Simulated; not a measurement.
**H7NP2Si: geometry optimisation, by script**

What geometry does H7NP2Si take? A script is to give a geometry optimisation; the system is H7NP2Si. SMILES: N[SiH](P)P.

Program: an electronic-structure code, driven from Python. Level of theory: PBE/cc-pVDZ. These are calculated values, not measurements.

## 1. Starting point

Bond lengths: N1–Si2 1.789 Å, Si2–P3 2.209 Å, Si2–P4 2.209 Å, N1–H5 1.044 Å, N1–H6 1.044 Å, Si2–H7 1.470 Å, P3–H8 1.452 Å, P3–H9 1.452 Å, P4–H10 1.452 Å, P4–H11 1.452 Å. Angles (14 of 15 angles, heavy atoms first): N1–Si2–P3 109.5°, N1–Si2–P4 109.4°, P3–Si2–P4 109.8°, N1–Si2–H7 109.4°, P3–Si2–H7 109.3°, P4–Si2–H7 109.3°, Si2–N1–H5 106.8°, Si2–N1–H6 106.8°, Si2–P3–H8 93.9°, Si2–P3–H9 93.8°, Si2–P4–H10 93.8°, Si2–P4–H11 93.9°, H5–N1–H6 106.8°, H8–P3–H9 94.5°.

The script holds or builds the structure itself.

## 2. The code

Input file run_opt.py:

```python
# -*- coding: utf-8 -*-
import dft as az
import numpy as np

BASIS = "cc-pVDZ"
FUNCTIONAL = "pbe"

GEOMETRY = """
N    -1.07100   -1.68330   -0.28130
Si    0.05040   -0.34440   -0.66820
P     1.63160   -0.23900    0.87090
P    -1.07010    1.55810   -0.72170
H    -1.44040   -1.49930    0.67820
H    -0.49400   -2.55170   -0.22100
H     0.66480   -0.58470   -1.98200
H     2.10100    1.06650    0.44080
H     0.74080    0.28900    1.88940
H    -1.24140    1.61060    0.71970
H     0.12850    2.37840   -0.72470
"""


def main():
    h7np2si = az.Crystal.molecule()
    for line in GEOMETRY.strip().splitlines():
        symbol, *xyz = line.split()
        h7np2si = h7np2si.atom(symbol, [float(v) for v in xyz])

    base = (
        h7np2si.calculation()
        .basis(gaussian=BASIS)
        .functional(FUNCTIONAL)
    )
    symbols = [site.symbol for site in h7np2si.cartesian_sites]
    start = np.array([site.position_ang for site in h7np2si.cartesian_sites], dtype=float)
    def progress(event):
        if event["event"] == "relax_step":
            row = event["data"]
            print(f"step {row['step']:3d}  E = {row['lagrangian_ev']:.6f} eV  max force {row['allowed_force_max_ev_ang']:.4f} eV/A")


    report = base.relax(force_tolerance=0.01, max_steps=100).session().plan().execute(on_event=progress).report
    end = np.array(report["positions_ang"])

    print(f"E = {report['free_energy_ev']:.6f} eV = {report['free_energy_ev'] / 27.211386246:.7f} Ha")
    print("converged:", report["converged"], " doubts:", report["published_state_doubts"] or "none")

    print("bond        before    after (A)")
    for i, j in [(0, 1), (0, 4), (0, 5), (1, 2), (1, 3), (1, 6), (2, 7), (2, 8), (3, 9), (3, 10)]:
        d0, d1 = (np.linalg.norm(xyz[i] - xyz[j]) for xyz in (start, end))
        print(f"{symbols[i]}{i}-{symbols[j]}{j}".ljust(10), f"{d0:8.4f} {d1:8.4f}")
    for i, j, k in [(1, 0, 4), (1, 0, 5), (4, 0, 5), (0, 1, 2), (0, 1, 3), (0, 1, 6), (2, 1, 3), (2, 1, 6)]:
        u, v = end[i] - end[j], end[k] - end[j]
        print(f"angle {symbols[i]}{i}-{symbols[j]}{j}-{symbols[k]}{k}: {np.degrees(np.arccos(np.clip(u @ v / np.linalg.norm(u) / np.linalg.norm(v), -1, 1))):.2f} deg")
    with open("h7np2si_opt.xyz", "w") as handle:
        handle.write(f"{len(symbols)}\nrelaxed H7NP2Si\n")
        handle.writelines(f"{s:2s} {x:11.6f} {y:11.6f} {z:11.6f}\n" for s, (x, y, z) in zip(symbols, end))


if __name__ == "__main__":
    main()
```

## 3. What the engine is handed

The engine receives this input:

```yaml
crystal:
  periodic: [false, false, false]
  atoms:
    - { symbol: "N", position_ang: [-1.071, -1.6833, -0.2813] }
    - { symbol: Si, position_ang: [0.0504, -0.3444, -0.6682] }
    - { symbol: P, position_ang: [1.6316, -0.239, 0.8709] }
    - { symbol: P, position_ang: [-1.0701, 1.5581, -0.7217] }
    - { symbol: H, position_ang: [-1.4404, -1.4993, 0.6782] }
    - { symbol: H, position_ang: [-0.494, -2.5517, -0.221] }
    - { symbol: H, position_ang: [0.6648, -0.5847, -1.982] }
    - { symbol: H, position_ang: [2.101, 1.0665, 0.4408] }
    - { symbol: H, position_ang: [0.7408, 0.289, 1.8894] }
    - { symbol: H, position_ang: [-1.2414, 1.6106, 0.7197] }
    - { symbol: H, position_ang: [0.1285, 2.3784, -0.7247] }
basis:
  gaussian:
    orbitals: cc-pVDZ
hamiltonian:
  xc: pbe
relax:
  f_tol: 0.01
  max_steps: 100
```

## 4. The run

Launch:

```bash
> python run_opt.py
```

The program printed:

```text
step   1  E = -28044.915354 eV  max force 1.1940 eV/A
step   2  E = -28045.100713 eV  max force 0.4361 eV/A
step   3  E = -28045.150708 eV  max force 0.2510 eV/A
step   4  E = -28045.158211 eV  max force 0.2470 eV/A
step   5  E = -28045.157252 eV  max force 0.1649 eV/A
step   6  E = -28045.167287 eV  max force 0.0714 eV/A
step   7  E = -28045.169207 eV  max force 0.0365 eV/A
step   8  E = -28045.169462 eV  max force 0.1000 eV/A
step   9  E = -28045.170058 eV  max force 0.0232 eV/A
step  10  E = -28045.170298 eV  max force 0.0084 eV/A
step  11  E = -28045.170393 eV  max force 0.0105 eV/A
step  12  E = -28045.170441 eV  max force 0.0185 eV/A
step  13  E = -28045.170475 eV  max force 0.0161 eV/A
step  14  E = -28045.170497 eV  max force 0.0030 eV/A
E = -28045.170536 eV = -1030.6410075 Ha
converged: True  doubts: none
bond        before    after (A)
N0-Si1       1.7888   1.7729
N0-H4        1.0445   1.0280
N0-H5        1.0444   1.0284
Si1-P2       2.2091   2.3117
Si1-P3       2.2086   2.2964
Si1-H6       1.4701   1.5123
P2-H7        1.4525   1.4473
P2-H8        1.4525   1.4473
P3-H9        1.4525   1.4492
P3-H10       1.4524   1.4472
angle Si1-N0-H4: 114.68 deg
angle Si1-N0-H5: 114.01 deg
angle H4-N0-H5: 107.35 deg
angle N0-Si1-P2: 114.49 deg
angle N0-Si1-P3: 105.15 deg
angle N0-Si1-H6: 106.09 deg
angle P2-Si1-P3: 117.61 deg
angle P2-Si1-H6: 105.19 deg
```

Run time: 47 s. Hardware: 1 thread of Intel Xeon Platinum 8375C at 2.90GHz (Ice Lake), shared host; peak memory 0.23 GiB.

It wrote h7np2si_opt.xyz:

```xyz
11
relaxed H7NP2Si
N    -1.079224   -1.634703   -0.284356
Si    0.091173   -0.332941   -0.565026
P     1.829853   -0.263206    0.956794
P    -1.174003    1.565952   -0.823413
H    -1.582288   -1.574179    0.610125
H    -0.677466   -2.579285   -0.346936
H     0.741921   -0.634401   -1.896502
H     2.359961    0.974415    0.425765
H     1.049041    0.423681    1.963357
H    -1.518236    1.611681    0.583578
H    -0.040531    2.443186   -0.623287
```

Lines on the test bed's own set-up are left out of the output.

A comment line of the script is reworded here; the code is as run.

## 5. What the engine kept of the run

From the engine's report, whether the script printed it or not:

```
             item         value
SCF cycles in all           129
         orbitals           103
total energy (eV)  -28045.17054
```

## 6. How the relaxation went

The steps of the relaxation:

```
step  energy from step 1 (eV)  largest force component (eV/Å)
   1                   0.0000                          1.1940
   2                  -0.1854                          0.4361
   3                  -0.2354                          0.2510
   4                  -0.2429                          0.2470
   5                  -0.2419                          0.1649
   6                  -0.2519                          0.0713
   7                  -0.2539                          0.0365
   8                  -0.2541                          0.1000
   9                  -0.2547                          0.0232
  10                  -0.2549                          0.0084
  11                  -0.2550                          0.0105
  12                  -0.2551                          0.0185
  13                  -0.2551                          0.0161
  14                  -0.2551                          0.0030
```

Step 1 is the start. Step 5 was tried and not accepted.

Before: Bond lengths: N1–Si2 1.789 Å, Si2–P3 2.209 Å, Si2–P4 2.209 Å, N1–H5 1.044 Å, N1–H6 1.044 Å, Si2–H7 1.470 Å, P3–H8 1.452 Å, P3–H9 1.452 Å, P4–H10 1.452 Å, P4–H11 1.452 Å. Angles (14 of 15 angles, heavy atoms first): N1–Si2–P3 109.5°, N1–Si2–P4 109.4°, P3–Si2–P4 109.8°, N1–Si2–H7 109.4°, P3–Si2–H7 109.3°, P4–Si2–H7 109.3°, Si2–N1–H5 106.8°, Si2–N1–H6 106.8°, Si2–P3–H8 93.9°, Si2–P3–H9 93.8°, Si2–P4–H10 93.8°, Si2–P4–H11 93.9°, H5–N1–H6 106.8°, H8–P3–H9 94.5°.

After: Bond lengths: N1–Si2 1.773 Å, Si2–P3 2.312 Å, Si2–P4 2.296 Å, N1–H5 1.028 Å, N1–H6 1.028 Å, Si2–H7 1.512 Å, P3–H8 1.447 Å, P3–H9 1.447 Å, P4–H10 1.449 Å, P4–H11 1.447 Å. Angles (14 of 15 angles, heavy atoms first): N1–Si2–P3 114.5°, N1–Si2–P4 105.1°, P3–Si2–P4 117.6°, N1–Si2–H7 106.1°, P3–Si2–H7 105.2°, P4–Si2–H7 107.6°, Si2–N1–H5 114.7°, Si2–N1–H6 114.0°, Si2–P3–H8 93.4°, Si2–P3–H9 93.8°, Si2–P4–H10 92.7°, Si2–P4–H11 93.1°, H5–N1–H6 107.3°, H8–P3–H9 92.7°.

## 7. Outcome

```
                    quantity           value
                total energy  -28045.1705 eV
               dipole moment          1.34 D
     moves of the relaxation              12
               energy gained        0.255 eV
last largest force component     0.0030 eV/Å
```

**Reading.** The relaxation took 12 moves; the largest shift is 0.344 Å, of atom 9 (H). The end point is the stationary point reached from this start; no frequency run checks that it is a minimum, and the basis set is modest.
